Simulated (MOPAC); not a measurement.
# A workflow on CH2ClGeNO (SMILES O=C=[N][GeH2][Cl])

Wanted: a structure relaxation (singlet CH2ClGeNO, PM7), then the harmonic vibrations (singlet CH2ClGeNO, PM7), then the charge distribution (singlet CH2ClGeNO, PM7), then the energy (doublet CH2ClGeNO−, PM7), then a geometry optimisation (doublet CH2ClGeNO−, PM7) of CH2ClGeNO. 

Program for the calculation: MOPAC 23.2.5.

6 further runs of the same task are left out: 3 that didn't finish, 3 set aside as unsound or not needed.

### Step 1. The molecule

The species is CH2ClGeNO (7 atoms), meant as a singlet with charge 0. As SMILES, `O=C=[N][GeH2][Cl]`. All atoms were displaced at random from a relaxed shape. The run starts from this shape.

Bond lengths: O1–C2 1.158 Å, C2–N3 1.159 Å, N3–Ge4 1.781 Å, Ge4–Cl5 2.117 Å, Ge4–H6 1.517 Å, Ge4–H7 1.490 Å. Angles: O1–C2–N3 175.5°, C2–N3–Ge4 167.2°, N3–Ge4–Cl5 106.6°, N3–Ge4–H6 106.6°, N3–Ge4–H7 108.4°, Cl5–Ge4–H6 110.4°, Cl5–Ge4–H7 108.6°, H6–Ge4–H7 115.8°.

### Step 2. A geometry optimisation at PM7 (run 1)

File input.mop:

```
CYCLES=300 GNORM=0.05 PRECISE CHARGE=0 LBFGS SINGLET PM7 AUX(PRECISION=9) THREADS=1
CH2ClGeNO optimise

O -0.197755 1 -2.897719 1 -0.778669 1
C -0.023256 1 -1.827287 1 -0.373827 1
N 0.063170 1 -0.754583 1 0.056691 1
Ge 0.086522 1 1.001032 1 0.352726 1
Cl -0.583224 1 1.925140 1 -1.430156 1
H -0.890795 1 1.262527 1 1.483636 1
H 1.494992 1 1.417371 1 0.603801 1
```

Command:

```
mopac input.mop
```

input.out (excerpt; [...] marks lines left out):

```text
MOPAC v23.2.5
PM7 CALCULATION RESULTS
[...]
 *  GNORM      - EXIT WHEN GRADIENT NORM DROPS BELOW 0.050
[...]
           Empirical Formula: C H2 N O Ge Cl  =     7 atoms
      MOLECULAR POINT GROUP   :   Cs
[...]
 CYCLE:     1 TIME:   0.004 TIME LEFT:  2.00D  GRAD.:   153.411 HEAT: -45.37075
[...]
 CYCLE:    61 TIME:   0.004 TIME LEFT:  2.00D  GRAD.:     0.048 HEAT: -50.51895
[...]
     HERBERTS TEST WAS SATISFIED IN BFGS
     SCF FIELD WAS ACHIEVED
[...]
          FINAL HEAT OF FORMATION =        -50.51895 KCAL/MOL =    -211.37127 KJ/MOL
          COSMO AREA              =        131.76 SQUARE ANGSTROMS
          COSMO VOLUME            =        121.00 CUBIC ANGSTROMS
          GRADIENT NORM           =          0.04763          =       0.01800 PER ATOM
          IONIZATION POTENTIAL    =         10.412307 EV
          HOMO LUMO ENERGIES (EV) =        -10.412 -2.146
          NO. OF FILLED LEVELS    =         14
          MOLECULAR WEIGHT        =        152.0759         POINT GROUP:  Cs
[...]
                             CARTESIAN COORDINATES
   1    O       -0.219621219    -2.803196056    -0.946060787
   2    C       -0.071969404    -1.765875553    -0.412138722
   3    N        0.128345438    -0.781538775     0.259588376
   4   Ge        0.117548881     0.989156721     0.452268940
   5   Cl       -0.613337408     1.684606454    -1.478745893
   6    H       -0.929035259     1.345719528     1.466267310
   7    H        1.537723549     1.457610067     0.573023734
           Empirical Formula: C H2 N O Ge Cl  =     7 atoms
      MOLECULAR POINT GROUP   :   Cs
[...]
              NET ATOMIC CHARGES AND DIPOLE CONTRIBUTIONS
  ATOM NO.   TYPE          CHARGE      No. of ELECS.   s-Pop       p-Pop       d-Pop
    1          O          -0.353760        6.3538     1.87620     4.47756
    2          C           0.600725        3.3993     1.05909     2.34018
    3          N          -0.691883        5.6919     1.64079     4.05110
    4         Ge           0.406564        3.5934     1.11314     2.48030
    5         Cl          -0.278643        7.2786     1.99482     5.27916     0.00466
    6          H           0.158443        0.8416     0.84156
    7          H           0.158554        0.8414     0.84145
 DIPOLE           X         Y         Z       TOTAL
 POINT-CHG.     1.253     4.076     3.970     5.827
 HYBRID        -0.196    -0.869    -0.649     1.103
 SUM            1.057     3.207     3.321     4.736
[...]
 * JOB ENDED NORMALLY *
[...]
```

It took 0.26 s on 1 thread of AMD EPYC 7R43 (Zen 3), shared host.

Step by step:

```tsv
step	energy from the first frame kept (eV)	largest force (eV/Å)
0	0.0000	5.3292
3	-0.0100	5.0702
6	-0.1740	0.9584
9	-0.1924	0.2440
12	-0.2009	0.1300
15	-0.2096	0.1952
18	-0.2190	0.2148
21	-0.2211	0.0717
24	-0.2228	0.0810
27	-0.2231	0.0320
30	-0.2232	0.0054
33	-0.2231	0.1233
36	-0.2232	0.0061
39	-0.2232	0.0147
42	-0.2232	0.0099
45	-0.2232	0.0179
48	-0.2232	0.0061
51	-0.2232	0.0217
54	-0.2232	0.0066
57	-0.2232	0.0027
60	-0.2232	0.0011
```

After the run. Bond lengths: O1–C2 1.176 Å, C2–N3 1.208 Å, N3–Ge4 1.781 Å, Ge4–Cl5 2.179 Å, Ge4–H6 1.500 Å, Ge4–H7 1.500 Å. Angles: O1–C2–N3 172.6°, C2–N3–Ge4 150.3°, N3–Ge4–Cl5 102.9°, N3–Ge4–H6 108.3°, N3–Ge4–H7 108.3°, Cl5–Ge4–H6 106.8°, Cl5–Ge4–H7 106.8°, H6–Ge4–H7 122.1°.

### Step 3. The harmonic vibrations at PM7 (run 2)

File run.mop:

```
PM7 THERMO(298,598,100) ISOTOPE FORCE AUX(PRECISION=6) THREADS=1

O=C=[N][GeH2][Cl]
O     -0.219621 1    -2.803196 1    -0.946061 1
C     -0.071969 1    -1.765876 1    -0.412139 1
N      0.128345 1    -0.781539 1     0.259588 1
Ge     0.117549 1     0.989157 1     0.452269 1
Cl    -0.613337 1     1.684606 1    -1.478746 1
H     -0.929035 1     1.345720 1     1.466267 1
H      1.537724 1     1.457610 1     0.573024 1
```

Command:

```
mopac run.mop
```

run.out (excerpt; [...] marks lines left out):

```text
MOPAC v23.2.5
PM7 CALCULATION RESULTS
[...]
           Empirical Formula: C H2 N O Ge Cl  =     7 atoms
      MOLECULAR POINT GROUP   :   Cs
[...]
 DIPOLE           X         Y         Z       TOTAL
 POINT-CHG.     5.556     1.756    -0.009     5.827
 HYBRID        -1.086    -0.189     0.001     1.103
 SUM            4.469     1.567    -0.008     4.736
          GRADIENT NORM =   0.04730
[...]
          ZERO POINT ENERGY      17.977 KCAL/MOL
[...]
 FREQUENCY            65.11         C 2 -- Ge4         +34.3% (498.0%)      0.0%
[...]
 FREQUENCY            70.48         N 3 -- Ge4         +27.3% (230.7%)      0.0%
[...]
 FREQUENCY          1475.03         N 3 -- Ge4         +36.1% ( 72.6%)     84.1%
[...]
 FREQUENCY          1995.01         Ge4 -- H 7         +50.0% ( 74.1%)     99.9%
[...]
 FREQUENCY          2180.59         Ge4 -- H 6         +49.2% ( 67.2%)     99.8%
[...]
 FREQUENCY          2364.71         C 2 -- N 3         +39.2% ( 90.5%)     99.4%
[...]
   TEMP. (K)   PARTITION FUNCTION   H.O.F.    ENTHALPY  HEAT CAPACITY ENTROPY
                                   KCAL/MOL   CAL/MOLE    CAL/K/MOL  CAL/K/MOL
 298.00  VIB.     0.4550D+02                  2457.9566    15.4407    15.8349
         ROT.     0.3214D+06                   888.2803     2.9808    28.1795
         INT.     0.1463D+08                  3346.2369    18.4215    44.0144
         TRA.     0.1813D+28                  1480.4672     4.9680    40.9654
         TOT.                      -50.519    4826.7041    23.3895    84.9797
 298.00  VIB.     0.4550D+02                  2457.9566    15.4407    15.8349
         ROT.     0.3214D+06                   888.2803     2.9808    28.1795
[...]
           FORCE CONSTANT IN CARTESIAN COORDINATES (Millidynes/A)
    ATOM   CHEMICAL       X               Y               Z
   NUMBER   SYMBOL  FORCE CONSTANT  FORCE CONSTANT  FORCE CONSTANT
      1       O       15.363706        0.372615        0.347938
      2       C       28.285218        1.456108        1.066575
      3       N       18.265461        0.968401        0.246171
      4      Ge        3.186399        2.481839        3.477294
      5      Cl        0.190515        2.308898        0.115860
      6       H        0.686135        0.327559        2.001317
      7       H        0.687884        0.331046        1.996081
[...]
 * JOB ENDED NORMALLY *
[...]
```

Wall time 0.18 s (1 thread of AMD EPYC 7R43 (Zen 3), shared host).

### Step 4. Energy and one-electron properties at PM7 (run 3)

File mol.mop:

```
pm7 1scf pl prtint singlet threads=1 aux(precision=6)
CH2ClGeNO properties

O     -0.219621 +1    -2.803196 +1    -0.946061 +1
C     -0.071969 +1    -1.765876 +1    -0.412139 +1
N      0.128345 +1    -0.781539 +1     0.259588 +1
Ge     0.117549 +1     0.989157 +1     0.452269 +1
Cl    -0.613337 +1     1.684606 +1    -1.478746 +1
H     -0.929035 +1     1.345720 +1     1.466267 +1
H      1.537724 +1     1.457610 +1     0.573024 +1
```

Command:

```
mopac mol.mop
```

mol.out (excerpt; [...] marks lines left out):

```text
MOPAC v23.2.5
PM7 CALCULATION RESULTS
[...]
           Empirical Formula: C H2 N O Ge Cl  =     7 atoms
      MOLECULAR POINT GROUP   :   Cs
[...]
     SCF FIELD WAS ACHIEVED
[...]
          FINAL HEAT OF FORMATION =        -50.51894 KCAL/MOL =    -211.37125 KJ/MOL
          COSMO AREA              =        131.76 SQUARE ANGSTROMS
          COSMO VOLUME            =        121.00 CUBIC ANGSTROMS
          IONIZATION POTENTIAL    =         10.412226 EV
          HOMO LUMO ENERGIES (EV) =        -10.412 -2.146
          NO. OF FILLED LEVELS    =         14
          MOLECULAR WEIGHT        =        152.0759         POINT GROUP:  Cs
[...]
                             CARTESIAN COORDINATES
   1    O       -0.219621000    -2.803196000    -0.946061000
   2    C       -0.071969000    -1.765876000    -0.412139000
   3    N        0.128345000    -0.781539000     0.259588000
   4   Ge        0.117549000     0.989157000     0.452269000
   5   Cl       -0.613337000     1.684606000    -1.478746000
   6    H       -0.929035000     1.345720000     1.466267000
   7    H        1.537724000     1.457610000     0.573024000
[...]
              NET ATOMIC CHARGES AND DIPOLE CONTRIBUTIONS
  ATOM NO.   TYPE          CHARGE      No. of ELECS.   s-Pop       p-Pop       d-Pop
    1          O          -0.353764        6.3538     1.87620     4.47756
    2          C           0.600707        3.3993     1.05909     2.34020
    3          N          -0.691879        5.6919     1.64080     4.05108
    4         Ge           0.406711        3.5933     1.11330     2.47999
    5         Cl          -0.278746        7.2787     1.99482     5.27927     0.00466
    6          H           0.158429        0.8416     0.84157
    7          H           0.158540        0.8415     0.84146
 DIPOLE           X         Y         Z       TOTAL
 POINT-CHG.     1.254     4.076     3.971     5.827
 HYBRID        -0.197    -0.869    -0.649     1.103
 SUM            1.057     3.207     3.322     4.737
[...]
 * JOB ENDED NORMALLY *
[...]
```

Run time: 0.06 s. Hardware: 1 thread of AMD EPYC 7R43 (Zen 3), shared host.

Atomic charges (e):

```tsv
atom	program's own
O1	-0.354
C2	+0.601
N3	-0.692
Ge4	+0.407
Cl5	-0.279
H6	+0.158
H7	+0.159
```

### Step 5. The doublet anion: the energy at PM7 (run 4)

File run.mop:

```
PM7 CHARGE=-1 UHF DISP 1SCF DOUBLET AUX(PRECISION=6) THREADS=1
CH2ClGeNO energy

O -0.219621 1 -2.803196 1 -0.946061 1
C -0.071969 1 -1.765876 1 -0.412139 1
N 0.128345 1 -0.781539 1 0.259588 1
Ge 0.117549 1 0.989157 1 0.452269 1
Cl -0.613337 1 1.684606 1 -1.478746 1
H -0.929035 1 1.345720 1 1.466267 1
H 1.537724 1 1.457610 1 0.573024 1
```

Command:

```
mopac run.mop
```

run.out (excerpt; [...] marks lines left out):

```text
MOPAC v23.2.5
PM7 CALCULATION RESULTS
[...]
           Empirical Formula: C H2 N O Ge Cl  =     7 atoms
      MOLECULAR POINT GROUP   :   Cs
[...]
     SCF FIELD WAS ACHIEVED
[...]
                              SUM =       -107.70482 KCAL/MOL = FINAL HEAT OF FORMATION
          TOTAL ENERGY            =       -989.47835 EV
          ELECTRONIC ENERGY       =      -2582.14949 EV
          CORE-CORE REPULSION     =       1592.67114 EV
          COSMO AREA              =        131.76 SQUARE ANGSTROMS
          COSMO VOLUME            =        121.00 CUBIC ANGSTROMS
          IONIZATION POTENTIAL    =          2.809910 EV
          ALPHA SOMO LUMO (EV)    =         -2.810  3.288
          BETA  SOMO LUMO (EV)    =         -5.528  3.350
          NO. OF ALPHA ELECTRONS  =         15
          NO. OF BETA  ELECTRONS  =         14
          MOLECULAR WEIGHT        =        152.0759         POINT GROUP:  Cs
[...]
                             CARTESIAN COORDINATES
   1    O       -0.219621000    -2.803196000    -0.946061000
   2    C       -0.071969000    -1.765876000    -0.412139000
   3    N        0.128345000    -0.781539000     0.259588000
   4   Ge        0.117549000     0.989157000     0.452269000
   5   Cl       -0.613337000     1.684606000    -1.478746000
   6    H       -0.929035000     1.345720000     1.466267000
   7    H        1.537724000     1.457610000     0.573024000
           Empirical Formula: C H2 N O Ge Cl  =     7 atoms
      MOLECULAR POINT GROUP   :   Cs
[...]
              NET ATOMIC CHARGES AND DIPOLE CONTRIBUTIONS
  ATOM NO.   TYPE          CHARGE      No. of ELECS.   s-Pop       p-Pop       d-Pop
    1          O          -0.490278        6.4903     1.86926     4.62101
    2          C           0.577677        3.4223     1.05913     2.36319
    3          N          -0.637254        5.6373     1.66611     3.97114
    4         Ge          -0.164392        4.1644     0.95253     3.21186
    5         Cl          -0.520210        7.5202     1.99323     5.52304     0.00394
    6          H           0.117182        0.8828     0.88282
    7          H           0.117274        0.8827     0.88273
 DIPOLE           X         Y         Z       TOTAL
 POINT-CHG.     1.228     2.493     3.702     4.629
 HYBRID        -0.095    -1.245    -0.415     1.315
 SUM            1.134     1.249     3.287     3.694
[...]
                    (S**2)  =    0.756514
[...]
 * JOB ENDED NORMALLY *
[...]
```

Run time: 0.04 s. Hardware: 1 thread of AMD EPYC 7R43 (Zen 3), shared host.

### Step 6. The doublet anion: a geometry optimisation at PM7 (run 5)

File job.mop:

```
PM7 GNORM=0.05 CHARGE=-1 CYCLES=200 UHF EF AUX(PRECISION=6) T=10M THREADS=1
CH2ClGeNO

O     -0.219621 1    -2.803196 1    -0.946061 1
C     -0.071969 1    -1.765876 1    -0.412139 1
N      0.128345 1    -0.781539 1     0.259588 1
Ge     0.117549 1     0.989157 1     0.452269 1
Cl    -0.613337 1     1.684606 1    -1.478746 1
H     -0.929035 1     1.345720 1     1.466267 1
H      1.537724 1     1.457610 1     0.573024 1
```

Command:

```
mopac job.mop
```

job.out (excerpt; [...] marks lines left out):

```text
MOPAC v23.2.5
PM7 CALCULATION RESULTS
[...]
 *  GNORM      - EXIT WHEN GRADIENT NORM DROPS BELOW 0.050
[...]
           Empirical Formula: C H2 N O Ge Cl  =     7 atoms
      MOLECULAR POINT GROUP   :   Cs
[...]
 CYCLE:     1 TIME:   0.008 TIME LEFT: 10.00M  GRAD.:    69.378 HEAT: -107.7048
[...]
 CYCLE:    39 TIME:   0.004 TIME LEFT: 10.00M  GRAD.:     0.047 HEAT: -109.8159
[...]
     SCF FIELD WAS ACHIEVED
[...]
          FINAL HEAT OF FORMATION =       -109.81591 KCAL/MOL =    -459.46978 KJ/MOL
          COSMO AREA              =        132.14 SQUARE ANGSTROMS
          COSMO VOLUME            =        121.92 CUBIC ANGSTROMS
          GRADIENT NORM           =          0.04680          =       0.01769 PER ATOM
          IONIZATION POTENTIAL    =          3.009572 EV
          ALPHA SOMO LUMO (EV)    =         -3.010  3.345
          BETA  SOMO LUMO (EV)    =         -5.590  3.109
          NO. OF ALPHA ELECTRONS  =         15
          NO. OF BETA  ELECTRONS  =         14
          MOLECULAR WEIGHT        =        152.0759         POINT GROUP:  Cs
[...]
              NET ATOMIC CHARGES AND DIPOLE CONTRIBUTIONS
  ATOM NO.   TYPE          CHARGE      No. of ELECS.   s-Pop       p-Pop       d-Pop
    1          O          -0.502609        6.5026     1.87667     4.62594
    2          C           0.577991        3.4220     1.05635     2.36566
    3          N          -0.617828        5.6178     1.65162     3.96621
    4         Ge          -0.152635        4.1526     0.94253     3.21011
    5         Cl          -0.535436        7.5354     1.99407     5.53724     0.00413
    6          H           0.115174        0.8848     0.88483
    7          H           0.115342        0.8847     0.88466
 DIPOLE           X         Y         Z       TOTAL
 POINT-CHG.     1.327     2.907     4.036     5.148
 HYBRID        -0.118    -1.103    -0.463     1.202
 SUM            1.208     1.804     3.573     4.181
[...]
                    (S**2)  =    0.757478
[...]
 * JOB ENDED NORMALLY *
[...]
```

It took 0.24 s on 1 thread of AMD EPYC 7R43 (Zen 3), shared host.

Steps, from the record of the run:

```tsv
step	energy from the first frame kept (eV)	largest force (eV/Å)
0	0.0000	2.1295
2	-0.0419	0.5543
4	-0.0545	0.8419
6	-0.0788	0.2775
8	-0.0867	0.0524
10	-0.0877	0.2663
12	-0.0887	0.0340
14	-0.0897	0.0615
16	-0.0900	0.0706
18	-0.0907	0.0260
20	-0.0913	0.0344
22	-0.0914	0.0249
24	-0.0915	0.0088
26	-0.0915	0.0073
28	-0.0915	0.0201
30	-0.0915	0.0054
32	-0.0915	0.0032
34	-0.0915	0.0072
36	-0.0915	0.0024
38	-0.0915	0.0011
```

After the run. Bond lengths: O1–C2 1.190 Å, C2–N3 1.196 Å, N3–Ge4 1.789 Å, Ge4–Cl5 2.244 Å, Ge4–H6 1.478 Å, Ge4–H7 1.478 Å. Angles: O1–C2–N3 169.4°, C2–N3–Ge4 152.5°, N3–Ge4–Cl5 94.6°, N3–Ge4–H6 114.0°, N3–Ge4–H7 114.0°, Cl5–Ge4–H6 104.0°, Cl5–Ge4–H7 104.0°, H6–Ge4–H7 121.2°.

### Step 7. Outcome

| quantity | value |
| --- | --- |
| run 1, PM7: dipole moment | 4.74 D |
| run 1, PM7: HOMO energy | -10.41 eV |
| run 1, PM7: LUMO energy | -2.15 eV |
| run 1, PM7: HOMO–LUMO gap | 8.27 eV |
| run 1, PM7: heat of formation | -50.5 kcal/mol |
| run 2, PM7: lowest harmonic wavenumber | 65 cm⁻¹ |
| run 2, PM7: highest harmonic wavenumber | 2365 cm⁻¹ |
| run 2, PM7: zero-point energy | 75.2 kJ/mol |
| doublet anion, run 4: total energy | -36.36266 Eh |
| doublet anion, run 4: HOMO energy (over α and β) | -2.81 eV |
| doublet anion, run 4: LUMO energy (over α and β) | 3.29 eV |
| doublet anion, run 4: dispersion energy | -1.50 kJ/mol |
| doublet anion, run 4: heat of formation | -107.7 kcal/mol |
| doublet anion, run 4: ⟨S²⟩ | 0.757 |
| doublet anion, run 5: HOMO energy (over α and β) | -3.01 eV |
| doublet anion, run 5: LUMO energy (over α and β) | 3.11 eV |
| doublet anion, run 5: heat of formation | -109.8 kcal/mol |
| doublet anion, run 5: ⟨S²⟩ | 0.757 |
| vertical electron affinity (to the doublet anion) | 2.480 eV |
| adiabatic electron affinity (to the doublet anion, no zero-point term) | 2.571 eV |

In words: At fixed nuclei the extra electron is bound by 2.48 eV (239 kJ/mol). A minimal valence basis can't be trusted even for the sign of an electron affinity. The adiabatic electron affinity (to the doublet anion, no zero-point term) is 2.57 eV (59 kcal/mol). The optimisation (run 1, PM7) took 60 steps and changed the energy by -0.223 eV. All 15 modes (run 2, PM7) are real, so the shape is a minimum at this level. The optimisation (doublet anion, run 5) took 38 steps and changed the energy by -0.092 eV.
